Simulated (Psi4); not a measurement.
# C2H3I (vinyl iodide): HF/def2-TZVP (density fitting, core potential, sweep point 1)

We compute energy and gradient of C2H3I (vinyl iodide). 

The results are computed with Psi4 1.11.

4 further runs of the same task are left out: 4 set aside as unsound or not needed.

### Step 1. Starting point

The species is C2H3I (6 atoms), meant as a singlet with charge 0. As SMILES, `C=CI`. The shape is that of a GFN2-xTB optimisation.

Bond lengths: C1–C2 1.314 Å, C2–I3 2.108 Å, C1–H4 1.077 Å, C1–H5 1.078 Å, C2–H6 1.077 Å. Angles: C1–C2–I3 123.3°, C1–C2–H6 124.0°, I3–C2–H6 112.7°, C2–C1–H4 122.8°, C2–C1–H5 120.5°, H4–C1–H5 116.7°.

### Step 2. Energy and forces at HF/def2-TZVP (density fitting, core potential, sweep point 1)

Contents of c2h3i.in:

```
memory 1600 mb

molecule molecule1 {
  0 1
  C     -0.623630     0.074510    -0.453950
  C      0.367050     0.159830     0.405510
  I      1.855940    -1.318090     0.606980
  H     -0.746580    -0.761190    -1.121300
  H     -1.360720     0.858360    -0.517770
  H      0.507930     0.986570     1.080530
  symmetry c1
}

set basis def2-TZVP
set scf_type df

gradient("scf")
print_variables()
```

Started as:

```console
$ psi4 -n 1 c2h3i.in c2h3i.out
```

c2h3i.out:

```text
[...]
    !!!  WARNING: ECP capability is in beta. Please check occupations closely.  !!!
[...]
  Running in c1 symmetry.
[...]
  Nuclear repulsion =  104.687587581209115
[...]
  Multiplicity = 1
[...]
  Nalpha       = 20
  Nbeta        = 20
[...]
    Number of basis functions: 130
[...]
   @DF-RHF iter   1:  -373.99327333108045   -3.26084e+00   4.40542e-03 ADIIS/DIIS
[...]
   @DF-RHF iter  12:  -374.13993479569422   -1.48930e-11   6.90742e-09 DIIS
[...]
    Orbital Energies [Eh]
    ---------------------
    Doubly Occupied:
       1A    -11.288762     2A    -11.249388     3A     -7.734862
       4A     -5.588979     5A     -5.580071     6A     -5.580028
       7A     -2.285195     8A     -2.280559     9A     -2.280478
      10A     -2.270481    11A     -2.270477    12A     -1.072821
      13A     -0.901416    14A     -0.779186    15A     -0.653270
      16A     -0.599526    17A     -0.463340    18A     -0.443915
      19A     -0.371047    20A     -0.346391
[...]
  @DF-RHF Final Energy:  -374.13993479569422
   => Energetics <=
    Nuclear Repulsion Energy =            104.6875875812091152
    One-Electron Energy =                -829.5746589942663149
    Two-Electron Energy =                 350.7471366173630258
    Total Energy =                       -374.1399347956942165
[...]
 Multipole Moments:
 ------------------------------------------------------------------------------------
     Multipole            Electronic (a.u.)      Nuclear  (a.u.)        Total (a.u.)
 ------------------------------------------------------------------------------------
 L = 1.  Multiply by 2.5417464519 to convert [e a0] to [Debye]
 Dipole X            :         31.1185289          -31.6073341           -0.4888052
 Dipole Y            :        -22.2607912           22.6586394            0.3978482
 Dipole Z            :         10.0679103          -10.1933913           -0.1254810
 Magnitude           :                                                    0.6426190
[...]
  -Total Gradient:
     Atom            X                  Y                   Z
    ------   -----------------  -----------------  -----------------
       1       -0.003705744737     0.001038150199    -0.002280198202
       2        0.000824713285     0.001717625447     0.001850652736
       3        0.004530368150    -0.004455749901     0.000652890508
       4       -0.000913448527    -0.001625019669    -0.001875011515
       5       -0.001906517435     0.000276892983    -0.001333075960
       6        0.001170629264     0.003048100942     0.002984742433
[...]
```

Wall time 5.7 s (1 thread of Intel Xeon Platinum 8488C (Sapphire Rapids), shared host); peak memory 0.3 GiB.

### Step 3. Summary of results

Level: HF/def2-TZVP (density fitting, core potential, sweep point 1).

| quantity | value |
| --- | --- |
| total energy | -374.13993 Eh |
| dipole moment | 1.63 D |
| HOMO energy | -9.43 eV |
| LUMO energy | 2.68 eV |
| HOMO–LUMO gap | 12.10 eV |
| largest force on an atom | 0.328 eV/Å |

The largest force is 0.33 eV/Å: the shape isn't a stationary point for this species at this level.
